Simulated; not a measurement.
# Sr2ZnReO6: one candidate structure, part 2 of 3

Aim: relax Sr2ZnReO6 from this start, K2NaCrF6 type (Fm-3m, No. 225), and see where it ends.

DFT PBE, scalar-relativistic, plane waves, PAW. The steps go on from the part before.

### 3 A loose first relaxation (candidate A)

Input file input.yaml:

```yaml
crystal:
  lattice:
    - [0.0, 3.9403715045, 3.9403715045]
    - [3.9403715045, 0.0, 3.9403715045]
    - [3.9403715045, 3.9403715045, 0.0]
  atoms:
    - { symbol: Sr, position: [0.25, 0.25, 0.25] }
    - { symbol: Sr, position: [0.75, 0.75, 0.75] }
    - { symbol: Zn, position: [0.5, 0.5, 0.5] }
    - { symbol: Re, position: [0.0, 0.0, 0.0], spin: 0.34 }
    - { symbol: O, position: [0.7707, 0.2293, 0.2293] }
    - { symbol: O, position: [0.2293, 0.7707, 0.2293] }
    - { symbol: O, position: [0.2293, 0.7707, 0.7707] }
    - { symbol: O, position: [0.7707, 0.2293, 0.7707] }
    - { symbol: O, position: [0.2293, 0.2293, 0.7707] }
    - { symbol: O, position: [0.7707, 0.7707, 0.2293] }
basis:
  ecutwfc: 420
kpoints:
  mp_grid: { grid: [4, 4, 4] }
hamiltonian:
  xc: pbe
scf:
  occupations: { method: gaussian, width: 0.1 }
  lower_state_search: "off"
output:
  forces: true
  stress: true
  eigenvalues: true
  populations: true
magnetization:
  spin_polarized: true
relax:
  adjacent_minimum: "off"
  f_tol: 0.04
  max_steps: 70
  cell: { stress_tol: 0.4 }
```

On the command line:

```console
$ dft run input.yaml --threads 1 --pin off --max-ram 2560MiB --backend cpu --events-out ev --progress --plain --runs-dir out
```

Log:

```text
Warning: RAYON_NUM_THREADS=1 ignored (pool sized by the plan → 1); use --threads N
Engine: dft, aarch64-unknown-linux-gnu
Pseudopotentials: kind: paw
Pseudopotential: Sr, paw, valence charge 10, recommended cutoff 420 eV (normal), Sr.paw
Pseudopotential: Zn, paw, valence charge 12, recommended cutoff 420 eV (normal), Zn.paw
Pseudopotential: Re, paw, valence charge 15, recommended cutoff 420 eV (normal), Re.paw
Pseudopotential: O, paw, valence charge 6, recommended cutoff 420 eV (normal), O.paw
Functional definition: PBE
  parameter kappa = 0.804
  parameter beta = 0.06672455060314922
  exchange = pbe_x(kappa = kappa, mu = beta*pi^2/3)
  correlation = pbe_c(beta = beta)
Crystal: 10 atoms, lattice volume = 122.361 Å³
Basis set: ecut = 420 eV, 2421 PW (Γ), exchange–correlation on 80×80×80 points (8 copies of the dense FFT grid, shifted against one another)
Bands: 52, of which v1, the nominal top of the filled ones, is band 42 counted from 1 (41 counted from 0)
Symmetry: 48 space group operations
Space group: Fm-3m (ITA 225), of the structure as read, at distance tolerance 5.0e-5 Å
Magnetic group: BNS 225.116 (UNI 1618), of the structure as read, at distance tolerance 5.0e-5 Å
k-points: 8 of 64
Non-local potential: Sr, projectors of the file, l = 0: 3, l = 1: 2, l = 2: 2
Non-local potential: Zn, projectors of the file, l = 0: 2, l = 1: 2, l = 2: 3, l = 3: 1
Non-local potential: Re, projectors of the file, l = 0: 3, l = 1: 2, l = 2: 2, l = 3: 1
Non-local potential: O, projectors of the file, l = 0: 2, l = 1: 2, l = 2: 1
PAW form: soft (Blöchl's): semilocal exchange-correlation on the pseudo side does not see the compensation charge
PAW one-centre angular grid: Sr, 110 points (default); XC on 64 Gauss nodes
PAW one-centre angular grid: Zn, 590 points (default); XC on 64 Gauss nodes
PAW one-centre angular grid: Re, 590 points (default); XC on 64 Gauss nodes
PAW one-centre angular grid: O, 110 points (default); XC on 64 Gauss nodes
Initial density: superposition of atomic densities (chi_scale 0.1, normalization cell, long waves kept (reshape's long-wave potential 0.01 eV rms))
Starting moments: Σ|m| = 0.34 μB on 1 of 10 sites
Initial wavefunctions: pseudopotential atomic-orbital guess
Functional: x = pbe(κ = 0.804, μ = 0.2195149727645171), c = pbe(β = 0.06672455060314922)
SCF iter   1: F=—  HF=-24687.384069 eV  |F-HF|=—  |Δ(HF+E_count)|=         —  Δρ=3.84e-2 (↑3.84e-2 ↓3.62e-2)  dr2=7.72e0  dr2_m=2.38e-2  M=0.217 μB ∫|m|=0.227 μB  β_m=0.30  ethr=3.10e-3  ⟨swp⟩=9.8  Hψ=3990  notcnv=0
preconditioner: auto → Kerker (q_TF=auto, 2.557 Å⁻¹)  [metal: Δε(μ)=0.060 eV  Ē_g=13.910 eV  σ=0.100 eV  W_gap=0.31  n_scr=26 (ndim 8)  ℏωp=28.3 eV  f_vac=0.000  D(μ)=4.68/eV (n_scr^D=26)]
spin=Collinear: Kerker preconditioning applied to the charge; magnetization (m = ρ↑ − ρ↓) channel mixes plain (no charge-response kernel on spin).
SCF iter   2: F=—  HF=-24686.325460 eV  |F-HF|=—  |Δ(HF+E_count)|=    1.06e0  Δρ=2.57e-2 (↑2.57e-2 ↓2.45e-2)  dr2=3.78e0  dr2_m=1.23e-2  M=0.197 μB ∫|m|=0.208 μB  β_m=0.30  ethr=3.10e-3  ⟨swp⟩=2.4  Hψ=1492  notcnv=0  defer=43
SCF iter   3: F=—  HF=-24685.397303 eV  |F-HF|=—  |Δ(HF+E_count)|=   9.28e-1  Δρ=9.05e-3 (↑7.66e-3 ↓9.05e-3)  dr2=4.59e-1  dr2_m=5.27e-3  M=0.212 μB ∫|m|=0.220 μB  β_m=0.30  ethr=3.10e-3  ⟨swp⟩=3.1  Hψ=1577  notcnv=0  defer=43
SCF iter   4: F=—  HF=-24685.288306 eV  |F-HF|=—  |Δ(HF+E_count)|=   1.09e-1  Δρ=4.82e-3 (↑4.47e-3 ↓4.82e-3)  dr2=1.03e-1  dr2_m=2.41e-3  M=0.229 μB ∫|m|=0.235 μB  β_m=0.30  ethr=5.53e-4  ⟨swp⟩=3.1  Hψ=1605  notcnv=0  defer=43
SCF iter   5: F=—  HF=-24685.270935 eV  |F-HF|=—  |Δ(HF+E_count)|=   1.74e-2  Δρ=3.69e-3 (↑3.69e-3 ↓3.49e-3)  dr2=4.17e-2  dr2_m=1.18e-3  M=0.237 μB ∫|m|=0.244 μB  β_m=1.00  ethr=1.25e-4  ⟨swp⟩=2.1  Hψ=1504  notcnv=0  defer=43
SCF iter   6: F=—  HF=-24685.266701 eV  |F-HF|=—  |Δ(HF+E_count)|=   4.23e-3  Δρ=1.58e-3 (↑1.57e-3 ↓1.58e-3)  dr2=1.14e-2  dr2_m=5.63e-5  M=0.255 μB ∫|m|=0.262 μB  β_m=1.00  ethr=5.02e-5  ⟨swp⟩=2.6  Hψ=1410  notcnv=0  defer=43
SCF iter   7: F=—  HF=-24685.265368 eV  |F-HF|=—  |Δ(HF+E_count)|=   1.33e-3  Δρ=7.54e-4 (↑6.72e-4 ↓7.54e-4)  dr2=2.21e-3  dr2_m=6.15e-5  M=0.273 μB ∫|m|=0.280 μB  β_m=1.00  ethr=1.38e-5  ⟨swp⟩=2.0  Hψ=1143  notcnv=0  defer=43
SCF iter   8: F=—  HF=-24685.265542 eV  |F-HF|=—  |Δ(HF+E_count)|=   1.74e-4  Δρ=4.69e-4 (↑4.51e-4 ↓4.69e-4)  dr2=3.69e-4  dr2_m=7.10e-5  M=0.291 μB ∫|m|=0.299 μB  β_m=1.00  ethr=2.66e-6  ⟨swp⟩=2.4  Hψ=1363  notcnv=0  defer=43
SCF iter   9: F=—  HF=-24685.265749 eV  |F-HF|=—  |Δ(HF+E_count)|=   2.07e-4  Δρ=3.51e-4 (↑3.51e-4 ↓3.36e-4)  dr2=1.75e-4  dr2_m=6.98e-5  M=0.310 μB ∫|m|=0.318 μB  β_m=1.00  ethr=4.44e-7  ⟨swp⟩=2.3  Hψ=1251  notcnv=0  defer=40
SCF iter  10: F=—  HF=-24685.265846 eV  |F-HF|=—  |Δ(HF+E_count)|=   9.66e-5  Δρ=2.70e-4 (↑2.55e-4 ↓2.70e-4)  dr2=8.85e-6  dr2_m=7.39e-5  M=0.329 μB ∫|m|=0.338 μB  β_m=1.00  ethr=2.11e-7  ⟨swp⟩=2.0  Hψ=1345  notcnv=0  defer=40
SCF iter  11: F=—  HF=-24685.266099 eV  |F-HF|=—  |Δ(HF+E_count)|=   2.53e-4  Δρ=2.81e-4 (↑2.69e-4 ↓2.81e-4)  dr2=4.90e-6  dr2_m=8.18e-5  M=0.349 μB ∫|m|=0.358 μB  β_m=1.00  ethr=1.07e-8  ⟨swp⟩=2.0  Hψ=1479  notcnv=0  defer=40
SCF iter  12: F=—  HF=-24685.266237 eV  |F-HF|=—  |Δ(HF+E_count)|=   1.38e-4  Δρ=2.91e-4 (↑2.91e-4 ↓2.79e-4)  dr2=2.40e-6  dr2_m=9.04e-5  M=0.371 μB ∫|m|=0.380 μB  β_m=1.00  ethr=5.91e-9  ⟨swp⟩=2.6  Hψ=1578  notcnv=0  defer=40
SCF iter  13: F=—  HF=-24685.266374 eV  |F-HF|=—  |Δ(HF+E_count)|=   1.37e-4  Δρ=3.07e-4 (↑3.02e-4 ↓3.07e-4)  dr2=1.37e-6  dr2_m=1.04e-4  M=0.393 μB ∫|m|=0.403 μB  β_m=1.00  ethr=2.89e-9  ⟨swp⟩=3.0  Hψ=1710  notcnv=0  defer=40
SCF iter  14: F=—  HF=-24685.266533 eV  |F-HF|=—  |Δ(HF+E_count)|=   1.59e-4  Δρ=3.32e-4 (↑3.23e-4 ↓3.32e-4)  dr2=2.68e-6  dr2_m=1.20e-4  M=0.418 μB ∫|m|=0.428 μB  β_m=1.00  ethr=1.65e-9  ⟨swp⟩=3.1  Hψ=1813  notcnv=0  defer=40
SCF iter  15: F=—  HF=-24685.266718 eV  |F-HF|=—  |Δ(HF+E_count)|=   1.85e-4  Δρ=3.62e-4 (↑3.48e-4 ↓3.62e-4)  dr2=5.36e-6  dr2_m=1.40e-4  M=0.444 μB ∫|m|=0.455 μB  β_m=1.00  ethr=1.65e-9  ⟨swp⟩=3.0  Hψ=1800  notcnv=0  defer=40
SCF iter  16: F=—  HF=-24685.266936 eV  |F-HF|=—  |Δ(HF+E_count)|=   2.18e-4  Δρ=3.97e-4 (↑3.81e-4 ↓3.97e-4)  dr2=9.99e-6  dr2_m=1.67e-4  M=0.473 μB ∫|m|=0.485 μB  β_m=1.00  ethr=1.65e-9  ⟨swp⟩=3.0  Hψ=1808  notcnv=0  defer=40
SCF iter  17: F=—  HF=-24685.267197 eV  |F-HF|=—  |Δ(HF+E_count)|=   2.61e-4  Δρ=4.43e-4 (↑4.17e-4 ↓4.43e-4)  dr2=2.31e-5  dr2_m=2.03e-4  M=0.505 μB ∫|m|=0.518 μB  β_m=1.00  ethr=1.65e-9  ⟨swp⟩=3.4  Hψ=1868  notcnv=0  defer=40
SCF iter  18: F=—  HF=-24685.267507 eV  |F-HF|=—  |Δ(HF+E_count)|=   3.10e-4  Δρ=4.87e-4 (↑4.58e-4 ↓4.87e-4)  dr2=2.17e-5  dr2_m=2.46e-4  M=0.540 μB ∫|m|=0.553 μB  β_m=1.00  ethr=1.65e-9  ⟨swp⟩=3.1  Hψ=2101  notcnv=0  defer=40
SCF iter  19: F=—  HF=-24685.267896 eV  |F-HF|=—  |Δ(HF+E_count)|=   3.89e-4  Δρ=5.60e-4 (↑5.08e-4 ↓5.60e-4)  dr2=8.24e-5  dr2_m=3.02e-4  M=0.579 μB ∫|m|=0.593 μB  β_m=1.00  ethr=1.65e-9  ⟨swp⟩=3.1  Hψ=2135  notcnv=0  defer=40
SCF iter  20: F=—  HF=-24685.268350 eV  |F-HF|=—  |Δ(HF+E_count)|=   4.54e-4  Δρ=6.03e-4 (↑5.55e-4 ↓6.03e-4)  dr2=7.37e-5  dr2_m=3.60e-4  M=0.622 μB ∫|m|=0.637 μB  β_m=1.00  ethr=1.65e-9  ⟨swp⟩=3.0  Hψ=2129  notcnv=0  defer=40
SCF iter  21: F=—  HF=-24685.268888 eV  |F-HF|=—  |Δ(HF+E_count)|=   5.38e-4  Δρ=6.23e-4 (↑6.23e-4 ↓5.74e-4)  dr2=5.35e-5  dr2_m=3.90e-4  M=0.666 μB ∫|m|=0.682 μB  β_m=1.00  ethr=1.65e-9  ⟨swp⟩=3.9  Hψ=2383  notcnv=0  defer=40
SCF iter  22: F=—  HF=-24685.269483 eV  |F-HF|=—  |Δ(HF+E_count)|=   5.95e-4  Δρ=6.40e-4 (↑6.06e-4 ↓6.40e-4)  dr2=3.84e-5  dr2_m=4.27e-4  M=0.712 μB ∫|m|=0.729 μB  β_m=1.00  ethr=1.65e-9  ⟨swp⟩=3.5  Hψ=2165  notcnv=0  defer=40
SCF iter  23: F=—  HF=-24685.270123 eV  |F-HF|=—  |Δ(HF+E_count)|=   6.40e-4  Δρ=6.19e-4 (↑5.81e-4 ↓6.19e-4)  dr2=4.61e-5  dr2_m=3.93e-4  M=0.756 μB ∫|m|=0.774 μB  β_m=1.00  ethr=1.65e-9  ⟨swp⟩=3.1  Hψ=2144  notcnv=0  defer=40
SCF iter  24: F=—  HF=-24685.270724 eV  |F-HF|=—  |Δ(HF+E_count)|=   6.01e-4  Δρ=5.63e-4 (↑5.07e-4 ↓5.63e-4)  dr2=8.28e-5  dr2_m=3.03e-4  M=0.793 μB ∫|m|=0.813 μB  β_m=1.00  ethr=1.65e-9  ⟨swp⟩=3.0  Hψ=2142  notcnv=0  defer=40
SCF iter  25: F=—  HF=-24685.271199 eV  |F-HF|=—  |Δ(HF+E_count)|=   4.74e-4  Δρ=4.50e-4 (↑3.95e-4 ↓4.50e-4)  dr2=6.33e-5  dr2_m=1.87e-4  M=0.822 μB ∫|m|=0.843 μB  β_m=0.30  ethr=1.65e-9  ⟨swp⟩=3.0  Hψ=2142  notcnv=0  defer=40
Mixer restart at iter 25: flushing history
spin-set hold released at iteration 25 (site moments' squared step at or under half its running peak, from the soft ceiling on): the magnetisation degrees of freedom join the quasi-Newton model from the next iteration; the mixer history was flushed
SCF iter  26: F=—  HF=-24685.271431 eV  |F-HF|=—  |Δ(HF+E_count)|=   2.33e-4  Δρ=4.19e-4 (↑3.92e-4 ↓4.19e-4)  dr2=1.91e-5  dr2_m=1.81e-4  M=0.830 μB ∫|m|=0.852 μB  β_m=0.53  ethr=1.65e-9  ⟨swp⟩=3.1  Hψ=1776  notcnv=0  defer=40
SCF iter  27: F=—  HF=-24685.271912 eV  |F-HF|=—  |Δ(HF+E_count)|=   4.81e-4  Δρ=2.88e-4 (↑2.58e-4 ↓2.88e-4)  dr2=1.68e-5  dr2_m=7.96e-5  M=0.858 μB ∫|m|=0.881 μB  β_m=0.77  ethr=1.65e-9  ⟨swp⟩=3.1  Hψ=2149  notcnv=0  defer=40
SCF iter  28: F=—  HF=-24685.272032 eV  |F-HF|=—  |Δ(HF+E_count)|=   1.19e-4  Δρ=7.71e-5 (↑7.71e-5 ↓5.07e-5)  dr2=6.01e-6  dr2_m=2.67e-6  M=0.876 μB ∫|m|=0.901 μB  β_m=0.79  ethr=1.65e-9  ⟨swp⟩=3.1  Hψ=2140  notcnv=0  defer=40
SCF iter  29: F=—  HF=-24685.272035 eV  |F-HF|=—  |Δ(HF+E_count)|=   3.37e-6  Δρ=2.88e-5 (↑2.88e-5 ↓2.53e-5)  dr2=9.82e-7  dr2_m=3.46e-7  M=0.878 μB ∫|m|=0.902 μB  β_m=0.64  ethr=1.65e-9  ⟨swp⟩=2.7  Hψ=1509  notcnv=0  defer=40
SCF iter  30: F=—  HF=-24685.272034 eV  |F-HF|=—  |Δ(HF+E_count)|=   6.71e-7  Δρ=1.09e-5 (↑9.04e-6 ↓1.09e-5)  dr2=3.58e-8  dr2_m=1.07e-7  M=0.878 μB ∫|m|=0.903 μB  β_m=0.81  ethr=1.20e-10  ⟨swp⟩=11.8  Hψ=3984  notcnv=0
iter 31 did not close the SCF: its close was put off for a magnetic moment that had not settled (scf_convergence_deferred on its scf_iter line)
SCF iter  31: F=-24685.272034 eV  HF=-24685.272034 eV  |F-HF|=1.24e-10  |Δ(HF+E_count)|=   1.36e-7  Δρ=3.30e-6 (↑3.30e-6 ↓2.72e-6)  dr2=4.67e-9  dr2_m=9.75e-9  M=0.879 μB ∫|m|=0.904 μB  β_m=0.90  ethr=4.31e-11  ⟨swp⟩=4.2  Hψ=2775  notcnv=0
SCF iter  32: F=-24685.272034 eV  HF=-24685.272034 eV  |F-HF|=4.33e-10  |Δ(HF+E_count)|=   4.35e-9  Δρ=3.48e-7 (↑3.42e-7 ↓3.48e-7)  dr2=7.23e-10  dr2_m=7.87e-11  M=0.879 μB ∫|m|=0.904 μB  ethr=5.62e-12  ⟨swp⟩=1.0  Hψ=2363  notcnv=0
SCF 1 converged in 32 iterations: F = -24685.272034 eV  dr2 = 7.23e-10
relax step   1: F+E_penalty+E_count = -24685.27203447 eV  Δ(F+E_penalty+E_count) = +0.000e0 eV  max|allowed force component| = 5.011e0 eV/Å  Δτ_max = 0.0000 Å  P = +20.965 GPa  Ω = 122.361 Å³  (32 SCF iters, dr2 threshold 1.00e-7 eV, accepted)
[... from here on, the SCF cycles and remarks between the steps are left out ...]
relax step   2: F+E_penalty+E_count = -24686.74583946 eV  Δ(F+E_penalty+E_count) = -1.474e0 eV  max|allowed force component| = 5.308e-1 eV/Å  Δτ_max = 0.0700 Å  P = -0.180 GPa  Ω = 129.104 Å³  energy of the carried Pulay correction = -2.536e-2 eV  (9 SCF iters, dr2 threshold 1.00e-6 eV, accepted)
relax step   3: F+E_penalty+E_count = -24686.77940219 eV  Δ(F+E_penalty+E_count) = -3.356e-2 eV  max|allowed force component| = 4.408e-2 eV/Å  Δτ_max = 0.0166 Å  P = +0.617 GPa  Ω = 127.331 Å³  energy of the carried Pulay correction = -1.882e-2 eV  (7 SCF iters, dr2 threshold 1.00e-6 eV, accepted)
relax step   4: F+E_penalty+E_count = -24686.77877839 eV  Δ(F+E_penalty+E_count) = +6.238e-4 eV  max|allowed force component| = 1.143e-2 eV/Å  Δτ_max = 0.0001 Å  P = +0.083 GPa  Ω = 127.727 Å³  energy of the carried Pulay correction = -2.029e-2 eV  (5 SCF iters, dr2 threshold 9.51e-7 eV, accepted)
relax step   5: F+E_penalty+E_count = -24686.80355157 eV  Δ(F+E_penalty+E_count) = -2.477e-2 eV  max|allowed force component| = 1.136e-2 eV/Å  Δτ_max = 0.0000 Å  P = +0.417 GPa  Ω = 127.727 Å³  stress off target by 4.17e-1 GPa  SCF on the basis re-selected at this cell (its energy is not comparable with the rows above)  (7 SCF iters)
relax step   6: F+E_penalty+E_count = -24686.80268088 eV  Δ(F+E_penalty+E_count) = +8.707e-4 eV  max|allowed force component| = 9.514e-5 eV/Å  Δτ_max = 0.0005 Å  P = +0.020 GPa  Ω = 128.066 Å³  energy of the carried Pulay correction = -1.315e-3 eV  (5 SCF iters, dr2 threshold 4.35e-7 eV, accepted)
relax step   7: F+E_penalty+E_count = -24686.80522104 eV  Δ(F+E_penalty+E_count) = -2.540e-3 eV  max|allowed force component| = 4.882e-5 eV/Å  Δτ_max = 0.0000 Å  P = +0.027 GPa  Ω = 128.066 Å³  stress off target by 2.74e-2 GPa  SCF on the basis re-selected at this cell (its energy is not comparable with the rows above)  (5 SCF iters)
basis re-selected at this cell: Δ(F+E_penalty+E_count) = -2.540e-3 eV, ΔP = +0.007 GPa vs the last step (what re-selecting the basis moved, of the pressure what is left beyond the Pulay correction that the steps carried, after the strain that the cell walked since its last selection, with what the two solves' SCF thresholds leave and, on support functions, any second-order correction that the steps lacked; it is no measure of the basis error at this ecutwfc). This SCF's stress stands 2.74e-2 GPa from its target on what of the cell is left free (relax.cell.stress_tol is 4.00e-1 GPa) and its largest allowed force component is 4.88e-5 eV/Å (relax.f_tol is 4.00e-2 eV/Å): within both
SCF converged after 5 iterations
Magnetization: 0.9958 μB (41.9979 up, 41.0021 down)
Absolute magnetization: 1.0384 μB (∫|ρ↑−ρ↓|, with the PAW one-centre terms)
Spin contamination: 0.0050 ħ² per cell (⟨S²⟩ above its minimum at these occupations)
Per-site moments (μB) at R_I (Å): [(0.00816510320142121, 1.1673730027446643), (0.008165103201421253, 1.167373002744664), (0.0072315432533564625, 0.857452216293168), (0.43175926019765537, 0.7928300142899257), (0.0208654091351078, 0.7928300142899259), (0.020865409135107836, 0.7928300142899259), (0.020865409135107784, 0.7928300142899262), (0.020865409135107846, 0.7928300142899262), (0.02086540913510777, 0.7928300142899257), (0.020865409135107767, 0.7928300142899262)]
Free energy (F): -24686.805221 eV
Harris-Foulkes:  -24686.805221 eV  (|F-HF|=2.88e-9)
Internal energy: -24686.783934 eV  (E = F + TS)
E sigma→0 (E₀):  -24686.794577 eV
Entropy (-TS):   -0.021287 eV (-2.129 meV/atom)
Fermi energy:    11.589943 eV
--- Per-component energies (eV) ---
  E_band       = -283.349523
  E_kinetic    = 2211.147285
  E_local      = -6205.269724  (includes V_loc(G=0)·N_el)
  E_nonlocal   = 1359.406304
  E_hartree    = 2220.815767
  E_xc         = -1330.503649
  E_vxc        = -1245.045117  (∫ρ·V_xc dr)
  E_paw        = -16829.605221  (= ΣΔE_a)
  E_vpaw       = -845.235077  (= ΣTr[D̂ρ^β])
  E_aug_tail   = 0.014167  (compensation charges beyond the density's cutoff)
  E_ewald      = -6112.788863
  E_smearing   = -0.021287  (= −TS)
  E_closure    = 0.000000  (closes the sum)
  Σ components = -24686.805221   (vs F -24686.805221, Δ=0.00e0)
--- Forces (eV/Å), atoms counted from 1 ---
  atom   1  Sr    -0.00000000    -0.00000000    -0.00000000
  atom   2  Sr     0.00000000     0.00000000     0.00000000
  atom   3  Zn     0.00000000    -0.00000000    -0.00000000
  atom   4  Re    -0.00000000     0.00000000    -0.00000000
  atom   5  O     -0.00004882    -0.00000000    -0.00000000
  atom   6  O      0.00000000    -0.00004882    -0.00000000
  atom   7  O      0.00004882     0.00000000     0.00000000
  atom   8  O      0.00000000     0.00004882    -0.00000000
  atom   9  O     -0.00000000     0.00000000    -0.00004882
  atom  10  O      0.00000000     0.00000000     0.00004882
  max |Σ_I F_I| component: 1.64e-17 eV/Å
--- Stress (GPa, compression-positive) ---
        0.027372      -0.000000      -0.000000
       -0.000000       0.027372      -0.000000
       -0.000000      -0.000000       0.027372
  P = ⅓ Tr σ = 0.0274 GPa (0.274 kbar)
--- Band table (eV; the first three rows and the last of 16) ---
  k-point 0 ↑: bands = ["-71.4122", "-33.3373", "-33.3373", "-33.3373", "-23.6371", "-23.5942", "-8.4492", "-7.4315", "-7.4315", "-6.9670", "-6.9670", "-6.9670", "-5.8075", "-5.8075", "-5.8075", "-5.6048", "-5.6048", "-5.6048", "3.1176", "3.6602", "3.6602", "4.4885", "4.4885", "4.4885", "5.7183", "5.7183", "5.7183", "6.0482", "6.0482", "6.0482", "6.9546", "6.9546", "8.1297", "8.1297", "8.1297", "8.6306", "8.6306", "8.6306", "9.2363", "9.2363", "9.2363", "11.4362", "11.4362", "11.4362", "14.3666", "14.6832", "14.6832", "15.9171", "15.9171", "15.9171", "17.3689", "17.3689"]
[... 3 lines left out ...]
--- Relaxed structure (5 steps of the walk, 5 accepted, 2 SCFs on fresh bases) ---
  F+E_penalty+E_count = -24686.80522104 eV   max|allowed force component| = 4.882e-5 eV/Å   (the final SCF, on the basis selected at the relaxed cell)
  cell:  # Å, volume = 128.0657 Å³
    - [-7.694011769672341e-33, 4.000684195352956, 4.000684195352956]
    - [4.000684195352956, -3.802421379548334e-33, 4.000684195352956]
    - [4.000684195352956, 4.000684195352956, -1.2037816427715833e-33]
  atoms:
    - { symbol: Sr, position: [0.25, 0.25, 0.25] }
    - { symbol: Sr, position: [0.75, 0.75, 0.75] }
    - { symbol: Zn, position: [0.5, 0.5, 0.5] }
    - { symbol: Re, position: [-8.364629072644162e-19, -3.9209198778019514e-19, 4.801407148606597e-19] }
    - { symbol: O, position: [0.7597895682334908, 0.2402104317665092, 0.24021043176650925] }
    - { symbol: O, position: [0.2402104317665092, 0.7597895682334908, 0.24021043176650925] }
    - { symbol: O, position: [0.24021043176650925, 0.7597895682334908, 0.7597895682334908] }
    - { symbol: O, position: [0.7597895682334908, 0.24021043176650925, 0.7597895682334908] }
    - { symbol: O, position: [0.2402104317665092, 0.2402104317665092, 0.7597895682334908] }
    - { symbol: O, position: [0.7597895682334908, 0.7597895682334908, 0.24021043176650925] }
--- Löwdin populations: 10 sites ---
  site symbol       q [e]    m [muB]
     0     Sr      8.3153     0.0201
     1     Sr      8.3153     0.0201
     2     Zn     10.5050     0.0031
     3     Re     13.2944     0.7084
     4      O      6.9627     0.0330
     5      O      6.9627     0.0330
     6      O      6.9627     0.0330
     7      O      6.9627     0.0330
     8      O      6.9627     0.0330
     9      O      6.9627     0.0330
  spilling = 0.009564 (of n_electrons = 83.000000)
```

Run time: 70 s. Hardware: 1 thread of Arm Neoverse V1, shared host; peak memory 0.5 GiB.

The steps of the relaxation:

| step | energy from step 1 (eV/cell) | largest force component (eV/Å) | pressure (GPa) | volume (Å³) |
| --- | --- | --- | --- | --- |
| 1 | 0.0000 | 5.0110 | 20.96 | 122.36 |
| 2 | -1.4738 | 0.5308 | -0.18 | 129.10 |
| 3 | -1.5074 | 0.0441 | 0.62 | 127.33 |
| 4 | -1.5067 | 0.0114 | 0.08 | 127.73 |
| 5 | -1.5315 | 0.0114 | 0.42 | 127.73 |
| 6 | -1.5306 | 0.0001 | 0.02 | 128.07 |
| 7 | -1.5332 | 0.0000 | 0.03 | 128.07 |

Step 1 is the start. Steps 5, 7 each repeat the geometry before them on a plane-wave basis chosen anew, so the energy can jump there without any move.

Lengths and angles in the start's conventional setting:

|  | before | after | change |
| --- | --- | --- | --- |
| a (Å) | 7.881 | 8.001 | +1.5 % |
| b (Å) | 7.881 | 8.001 | +1.5 % |
| c (Å) | 7.881 | 8.001 | +1.5 % |
| volume (Å³/atom) | 12.24 | 12.81 | +4.7 % |
| shortest distance (Å) | 1.807 | 1.922 | +6.4 % |
| space group (0.01 Å) | Fm-3m | Fm-3m | same |

The run keeps the 48 symmetry operations of the start, so it could not have lowered the symmetry.

By site:

| atom | moment in the atom's sphere (μB) | Löwdin electrons |
| --- | --- | --- |
| Sr1 | 0.01 | 8.32 |
| Sr2 | 0.01 | 8.32 |
| Zn3 | 0.01 | 10.50 |
| Re4 | 0.43 | 13.29 |
| O5 | 0.02 | 6.96 |
| O6 | 0.02 | 6.96 |
| O7 | 0.02 | 6.96 |
| O8 | 0.02 | 6.96 |
| O9 | 0.02 | 6.96 |
| O10 | 0.02 | 6.96 |

The Löwdin counts miss 0.79 of the 83 electrons, which the atomic orbitals do not span, so they are no charges.

[end of part 2 of 3]
